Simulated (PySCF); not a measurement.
# AlGeH4Cl (SMILES [Cl][AlH][GeH3]) at 6 levels

Wanted: a comparison of 6 runs (HF/STO-3G, HF/def2-SVP, HF/cc-pVTZ, B3LYP/6-31G*, PBE/cc-pVDZ) of AlGeH4Cl. The job is set up through a Python script.

The calculation is run with PySCF 2.14.0.

## 1. The molecule

AlGeH4Cl: 7 atoms, total charge 0, spin state singlet. As SMILES, `[Cl][AlH][GeH3]`. Geometry: relaxed at PBE0-D4/def2-TZVP.

Bond lengths: Cl1–Al2 2.102 Å, Al2–Ge3 2.467 Å, Al2–H4 1.580 Å, Ge3–H5 1.540 Å, Ge3–H6 1.540 Å, Ge3–H7 1.540 Å. Angles: Cl1–Al2–Ge3 116.8°, Cl1–Al2–H4 116.5°, Ge3–Al2–H4 126.7°, Al2–Ge3–H5 111.0°, Al2–Ge3–H6 111.0°, Al2–Ge3–H7 112.3°, H5–Ge3–H6 107.2°, H5–Ge3–H7 107.6°, H6–Ge3–H7 107.6°.

## 2. Energy and gradient at HF/STO-3G (run 1)

calc.py reads:

```python
import pyscf.grad
from pyscf import gto, scf

mol = gto.M(
    atom='''
Cl    -4.722993    -2.885990    -0.239806
Al    -0.803889    -2.484423     0.273065
Ge     0.946942     1.813759    -0.176311
H      0.717151    -4.973759     0.907069
H      0.426511     2.877108    -2.834400
H     -0.272121     3.640368     1.732501
H      3.824239     1.884624     0.251523
''',
    basis='sto-3g',
    unit='bohr',
    verbose=4,
    max_memory=1860,
    charge=0,
)

mf = scf.RHF(mol)
mf.conv_tol = 1e-10
mf.kernel()
if not mf.converged:
    mf = mf.newton().run(mf.mo_coeff, mf.mo_occ)

e_final = mf.e_tot
print('E(%s) = %.9f' % ('HF', e_final))
grad = mf.Gradients().kernel()
dip = mf.dip_moment()
pop, q = mf.mulliken_pop()
```

Command:

```sh
OMP_NUM_THREADS=1 python calc.py
```

Standard output:

```text
PySCF version 2.14.0

[... 57 lines left out ...]
converged SCF energy = -2747.78927626154
[... 14 lines left out ...]
Dipole moment(X, Y, Z, Debye):  2.86144, -0.16460,  0.45105
[... 48 lines left out ...]
charge of    6H =     -0.12755
```

Run time: 4.8 s. Hardware: 1 thread of Intel Xeon at 2.70GHz, shared host; peak memory 0.12 GiB.

## 3. Energy and forces at HF/def2-SVP (run 2)

run.py reads:

```python
# [Cl][AlH][GeH3]
import pyscf.grad
from pyscf import gto

system = gto.M(
    atom='''
Cl      -2.499300      -1.527200      -0.126900
Al      -0.425400      -1.314700       0.144500
Ge       0.501100       0.959800      -0.093300
H        0.379500      -2.632000       0.480000
H        0.225700       1.522500      -1.499900
H       -0.144000       1.926400       0.916800
H        2.023700       0.997300       0.133100
''',
    verbose=3,
    max_memory=1860,
    basis='def2-svp',
    spin=0,
)

mf = system.RHF()
mf.conv_tol = 1e-10
mf.kernel()
if not mf.converged:
    mf = mf.newton().run(mf.mo_coeff, mf.mo_occ)

e_final = mf.e_tot
print('Final energy', e_final)
grad = mf.Gradients().kernel()
dip = mf.dip_moment()
pop, q = mf.mulliken_pop()
```

Command:

```sh
OMP_NUM_THREADS=1 python run.py
```

Standard output:

```text
converged SCF energy = -2778.69438536077
Final energy -2778.6943853607663
[... 10 lines left out ...]
Dipole moment(X, Y, Z, Debye):  1.25992, -0.05210,  0.19576
[... 96 lines left out ...]
charge of    6H =     -0.11372
```

It took 7.2 s on 1 thread of Intel Xeon at 2.70GHz, shared host; peak memory 0.18 GiB.

Runs 3 to 4 aren't shown in full; the table further down has their settings and results.

## 4. Energy and forces at B3LYP/6-31G(d) (Cartesian functions) (run 5)

input.xyz reads:

```xyz
7

Cl    -2.499300    -1.527200    -0.126900
Al    -0.425400    -1.314700     0.144500
Ge     0.501100     0.959800    -0.093300
H      0.379500    -2.632000     0.480000
H      0.225700     1.522500    -1.499900
H     -0.144000     1.926400     0.916800
H      2.023700     0.997300     0.133100
```

input.py reads:

```python
import pyscf.grad
from pyscf import gto, dft

mol = gto.Mole()
mol.atom = 'input.xyz'
mol.basis = '6-31g*'
mol.verbose = 4
mol.max_memory = 1860
mol.cart = True
mol.build()

ks = dft.RKS(mol, xc='b3lyp')
ks.grids.level = 5
ks.conv_tol = 1e-10
ks.kernel()
if not ks.converged:
    ks = ks.newton().run(ks.mo_coeff, ks.mo_occ)

e_final = ks.e_tot
print('Final energy', e_final)
grad = ks.Gradients().kernel()
ks.analyze()
```

Command:

```sh
OMP_NUM_THREADS=1 python input.py
```

Standard output:

```text
PySCF version 2.14.0

[... 101 lines left out ...]
MO #1   energy= -398.750082466966  occ= 2
[... 15 lines left out ...]
MO #17  energy= -2.73524111456716  occ= 2
[... 15 lines left out ...]
MO #33  energy= -0.2770292509195   occ= 2
[... 15 lines left out ...]
MO #49  energy= 0.35785505077557   occ= 0
[... 15 lines left out ...]
MO #65  energy= 0.934597700358448  occ= 0
[... 15 lines left out ...]
MO #81  energy= 86.6433483084304   occ= 0
[... 91 lines left out ...]
Dipole moment(X, Y, Z, Debye):  1.42088,  0.13281,  0.18869
```

Wall time 35 s (1 thread of Intel Xeon at 2.70GHz, shared host); peak memory 0.79 GiB.

## 5. Energy and gradient at PBE/cc-pVDZ (run 6)

input.py reads:

```python
from pyscf import gto, dft

mol = gto.M(
    atom='''
Cl  -2.499300  -1.527200  -0.126900
Al  -0.425400  -1.314700   0.144500
Ge   0.501100   0.959800  -0.093300
H    0.379500  -2.632000   0.480000
H    0.225700   1.522500  -1.499900
H   -0.144000   1.926400   0.916800
H    2.023700   0.997300   0.133100
''',
    basis='cc-pvdz',
    verbose=3,
    max_memory=1860,
)

mf = dft.RKS(mol, xc='pbe')
mf.grids.level = 5
mf.conv_tol = 1e-10
mf.kernel()
if not mf.converged:
    mf = mf.newton().run(mf.mo_coeff, mf.mo_occ)

energy = mf.e_tot
print('E = %.10f Eh' % energy)
grad = mf.nuc_grad_method().kernel()
mf.analyze()
```

Command:

```sh
OMP_NUM_THREADS=1 python input.py
```

Standard output:

```text
converged SCF energy = -2781.40630192161
[... 24 lines left out ...]
MO #13  energy= -4.20245901932031  occ= 2
[... 13 lines left out ...]
MO #27  energy= -0.387795162082044 occ= 2
[... 13 lines left out ...]
MO #41  energy= 0.140117703013437  occ= 0
[... 13 lines left out ...]
MO #55  energy= 0.444003474214142  occ= 0
[... 13 lines left out ...]
MO #69  energy= 0.842559202700863  occ= 0
[... 13 lines left out ...]
MO #83  energy= 1.85766881052331   occ= 0
[... 8 lines left out ...]
Dipole moment(X, Y, Z, Debye):  1.10232,  0.10325,  0.14637
```

Run time: 32 s. Hardware: 1 thread of Intel Xeon at 2.70GHz, shared host; peak memory 0.81 GiB.

## 6. Overview of the runs

```
run                               level  integration grid  Cartesian functions   energy (Eh)  dipole moment (D)  HOMO energy (eV)  LUMO energy (eV)  wall time
  1                           HF/STO-3G                 –                   no  -2747.789276               2.90             -8.17              7.18      4.8 s
  2                         HF/def2-SVP                 –                   no  -2778.694385               1.28            -10.33              0.87      7.2 s
  3                          HF/cc-pVTZ                 –                   no  -2779.251500               1.35            -10.33              0.77       92 s
  4  B3LYP/6-31G* (spherical functions)                 5                   no  -2781.855961               1.44             -7.53             -2.08       35 s
  5  B3LYP/6-31G* (Cartesian functions)                 5                  yes  -2781.865665               1.44             -7.54             -2.08       35 s
  6                         PBE/cc-pVDZ                 5                   no  -2781.406302               1.12             -6.61             -2.66       32 s
```

## 7. Results

| quantity | value |
| --- | --- |
| run 6: total energy | -2781.40630 Eh |
| run 6: dipole moment | 1.12 D |
| run 6: HOMO energy | -6.61 eV |
| run 6: LUMO energy | -2.66 eV |
| run 6: HOMO–LUMO gap | 3.95 eV |
| run 6: largest force on an atom | 0.793 eV/Å |

In words: The dipole moment (its size) runs from 1.12 D (PBE/cc-pVDZ) to 2.90 D (HF/STO-3G). The two ends differ in method and basis. The HOMO–LUMO gap runs from 3.95 eV (PBE/cc-pVDZ) to 15.35 eV (HF/STO-3G). Totals of different functionals can't be ranked against each other. In run 1 the basis is minimal, so the values are rough. All runs together took 3.4 min, the longest 92 s.
